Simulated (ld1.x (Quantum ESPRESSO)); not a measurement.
**Bi: generating and testing a TM potential**

Task: generate the file, and judge it by its errors in other configurations, its logarithmic derivatives, its ghosts and its cutoff.

Method: ld1.x (Quantum ESPRESSO) 7.5, PBE, scalar-relativistic.

**1. The design**

Typed settings, in words:

| Item | Value |
| --- | --- |
| element | bismuth (Bi, Z = 83) |
| type | norm-conserving Troullier–Martins (Kleinman–Bylander form) |
| frozen core | [Xe] 4f14 |
| valence charge | 15 |
| reference configuration | 5d10 6s2 6p3 |
| partial waves | 6p (bound): rc 1.75 bohr; 5d (bound): rc 1.55 bohr; 5f channel at 0.35 Ry: rc 1.50 bohr; 6s (bound): rc 1.55 bohr |
| local potential | the s channel |
| core correction | Bessel-smoothed model core, default radius (core density twice the valence density) |

The outer shells as boxes (Hund's rule for the drawing; the calculation is spin-unpolarised):

```
[Xe] core
4f [↑↓][↑↓][↑↓][↑↓][↑↓][↑↓][↑↓]
5d [↑↓][↑↓][↑↓][↑↓][↑↓]
6s [↑↓]
6p [↑ ][↑ ][↑ ]
```

**2. Generation**

Contents of Bi.in:

```
 &input
   title='Bi', zed=83., rel=1, dft='PBE', iswitch=3,
   config='[Xe] 4f14 5d10 5f-2 6s2 6p3',
   nld=4, rlderiv=1.90, eminld=-4.0, emaxld=5.0, deld=0.02
 /
 &inputp
   pseudotype=2, tm=.true., lloc=0,
   nlcc=.true., new_core_ps=.true.,
   file_pseudopw='Bi.UPF', file_wfcaegen='ae.wfc', file_wfcncgen='nc.wfc', file_beta='beta', file_chi='chi'
 /
4
6P  2  1   3.00   0.00  1.75  1.75  0.0
5D  3  2  10.00   0.00  1.55  1.55  0.0
5F  4  3  -2.00   0.35  1.50  1.50  0.0
6S  1  0   2.00   0.00  1.55  1.55  0.0
 &test
   configts(1)='5d10 6s2 6p3'
 /
```

The run is started by

```
$ ld1.x < Bi.in > Bi.out
```

Output in Bi.out (without the banner and most projector matrices):

```text
     Program LD1 v.7.5
     --------------------------- All-electron run ----------------------------

     Bi
     scalar relativistic calculation

     atomic number is 83.00
     dft =PBE   lsd =0 sic =0 latt =0  beta=0.20 tr2=1.0E-14
     Exchange-correlation= PBE
                           (   1   4   3   4   0   0   0)
     mesh =1283 r(mesh) = 100.09897 a.u. xmin = -7.00 dx = 0.01250
     1 Ry =  13.60569312 eV, c = 137.03599908

     n l     nl                  e(Ry)          e(Ha)          e(eV)
     1 0     1S 1( 2.00)     -6665.5073     -3332.7537    -90688.8472
     2 0     2S 1( 2.00)     -1197.5885      -598.7943    -16294.0217
     2 1     2P 1( 6.00)     -1024.1629      -512.0815    -13934.4465
     3 0     3S 1( 2.00)      -289.0843      -144.5421     -3933.1922
     3 1     3P 1( 6.00)      -239.5522      -119.7761     -3259.2741
     4 0     4S 1( 2.00)       -66.3549       -33.1775      -902.8047
     4 1     4P 1( 6.00)       -50.1307       -25.0653      -682.0624
     3 2     3D 1(10.00)      -189.8837       -94.9419     -2583.5000
     5 0     5S 1( 2.00)       -11.5973        -5.7987      -157.7897
     5 1     5P 1( 6.00)        -7.0454        -3.5227       -95.8579
     4 2     4D 1(10.00)       -31.6089       -15.8044      -430.0605
     4 3     4F 1(14.00)       -11.2154        -5.6077      -152.5933
     5 2     5D 1(10.00)        -1.9905        -0.9953       -27.0822
     6 0     6S 1( 2.00)        -1.0640        -0.5320       -14.4766
     6 1     6P 1( 3.00)        -0.3359        -0.1680        -4.5707

     final scf error:  3.7E-15 reached in  29 iterations

     Etot =  -43061.551493 Ry,  -21530.775746 Ha, -585882.255012 eV

     Ekin =   48864.622193 Ry,   24432.311096 Ha,  664837.054127 eV
     Encl = -107661.855134 Ry,  -53830.927567 Ha,-1464814.162009 eV
     Eh   =   16524.784288 Ry,    8262.392144 Ha,  224831.143949 eV
     Exc  =    -789.102840 Ry,    -394.551420 Ha,  -10736.291080 eV

     normalization and overlap integrals

     s(1S/1S) =  1.000000  <r> =   0.0158  <r2> =    0.0003  r(max) =   0.0096
     s(2S/2S) =  1.000000  <r> =   0.0665  <r2> =    0.0052  r(max) =   0.0561
     s(2P/2P) =  1.000000  <r> =   0.0605  <r2> =    0.0045  r(max) =   0.0471
     s(3S/3S) =  1.000000  <r> =   0.1716  <r2> =    0.0337  r(max) =   0.1582
     s(3P/3P) =  1.000000  <r> =   0.1737  <r2> =    0.0350  r(max) =   0.1582
     s(4S/4S) =  1.000000  <r> =   0.3770  <r2> =    0.1603  r(max) =   0.3565
     s(4P/4P) =  1.000000  <r> =   0.4026  <r2> =    0.1841  r(max) =   0.3748
     s(3D/3D) =  1.000000  <r> =   0.1575  <r2> =    0.0290  r(max) =   0.1295
     s(5S/5S) =  1.000000  <r> =   0.8309  <r2> =    0.7730  r(max) =   0.7739
     s(5P/5P) =  1.000000  <r> =   0.9481  <r2> =    1.0130  r(max) =   0.8553
     s(4D/4D) =  1.000000  <r> =   0.4225  <r2> =    0.2059  r(max) =   0.3795
     s(4F/4F) =  1.000000  <r> =   0.4410  <r2> =    0.2322  r(max) =   0.3434
     s(5D/5D) =  1.000000  <r> =   1.2346  <r2> =    1.7660  r(max) =   1.0316
     s(6S/6S) =  1.000000  <r> =   2.1725  <r2> =    5.3476  r(max) =   1.8798
     s(6P/6P) =  1.000000  <r> =   3.0603  <r2> =   10.8777  r(max) =   2.4441

     ------------------------ End of All-electron run ------------------------

     --------------------- Generating NC pseudopotential ---------------------

      Generating local pot.: lloc=0, matching radius rcloc =   1.5500

      Computing core charge for nlcc:

       r > 0.86 : true rho core
      Core charge pseudized with two Bessel functions
      Integrated core pseudo-charge :  21.17

      Wfc   6P  rcut= 1.744  Using Troullier-Martins method

      Wfc   5D  rcut= 1.539  Using Troullier-Martins method

      Wfc   5F  rcut= 1.501  Using Troullier-Martins method

     ------------------- End of pseudopotential generation -------------------

     [... the all-electron block is printed once more ...]


     Computing logarithmic derivative in   1.89161
     Computing logarithmic derivative in   1.89161
     Computing the partial wave expansion
       no projector for channel:   0
     R is outside the sphere for l=    1 j= 0.00
     R is outside the sphere for l=    2 j= 0.00
     R is outside the sphere for l=    3 j= 0.00

     ---------------------- Testing the pseudopotential ----------------------

     Bi
     scalar relativistic calculation

     atomic number is 83.00   valence charge is 15.00
     dft =PBE   lsd =0 sic =0 latt =0  beta=0.20 tr2=1.0E-14
     mesh =1283 r(mesh) = 100.09897 xmin = -7.00 dx = 0.01250

     n l     nl             e AE (Ry)        e PS (Ry)    De AE-PS (Ry)
     3 2     5D   1(10.00)       -1.99050       -1.99052        0.00002
     1 0     6S   1( 2.00)       -1.06401       -1.06401       -0.00001
     2 1     6P   1( 3.00)       -0.33594       -0.33593       -0.00001

     eps = 8.3E-15  iter = 19

     Etot =  -43061.551493 Ry,  -21530.775746 Ha, -585882.255012 eV
     Etotps =  -202.120993 Ry,    -101.060497 Ha,   -2749.996210 eV

     Ekin =      80.272155 Ry,      40.136078 Ha,    1092.158307 eV
     Encl =    -221.431799 Ry,    -110.715900 Ha,   -3012.733106 eV
     Ehrt =     123.189756 Ry,      61.594878 Ha,    1676.082015 eV
     Ecxc =     -81.864032 Ry,     -40.932016 Ha,   -1113.816904 eV
     (Ecc =     -58.818015 Ry,     -29.409007 Ha,    -800.259861 eV)
     Epseu=    -102.287073 Ry,     -51.143536 Ha,   -1391.686522 eV

     ---------------------- End of pseudopotential test ----------------------
```

It took 1.9 s on 1 thread, shared host. (Generation and the later configuration tests together.)

Partial waves on a coarse radial grid (AE all-electron, PS pseudo):

| r (bohr) | 5d AE | 5d PS |
| --- | --- | --- |
| 0.088 | 0.3480 | 0.0030 |
| 0.175 | 0.0315 | 0.0231 |
| 0.262 | -0.4255 | 0.0732 |
| 0.350 | -0.5025 | 0.1610 |
| 0.438 | -0.2786 | 0.2843 |
| 0.525 | 0.0540 | 0.4310 |
| 0.612 | 0.3787 | 0.5868 |
| 0.700 | 0.6451 | 0.7357 |
| 0.788 | 0.8339 | 0.8599 |
| 0.875 | 0.9493 | 0.9481 |
| 0.962 | 1.0059 | 0.9978 |
| 1.050 | 1.0177 | 1.0111 |
| 1.138 | 0.9969 | 0.9935 |
| 1.225 | 0.9549 | 0.9536 |
| 1.312 | 0.8996 | 0.8993 |
| 1.400 | 0.8363 | 0.8363 |
| 1.487 | 0.7707 | 0.7707 |
| 1.575 | 0.7043 | 0.7043 |
| 1.662 | 0.6405 | 0.6405 |
| 1.750 | 0.5791 | 0.5791 |
| 1.838 | 0.5216 | 0.5216 |
| 1.925 | 0.4690 | 0.4690 |
| 2.012 | 0.4207 | 0.4207 |
| 2.100 | 0.3761 | 0.3761 |
| 2.188 | 0.3356 | 0.3356 |
| 2.275 | 0.2995 | 0.2995 |

(Continued in part 2 of 2.)
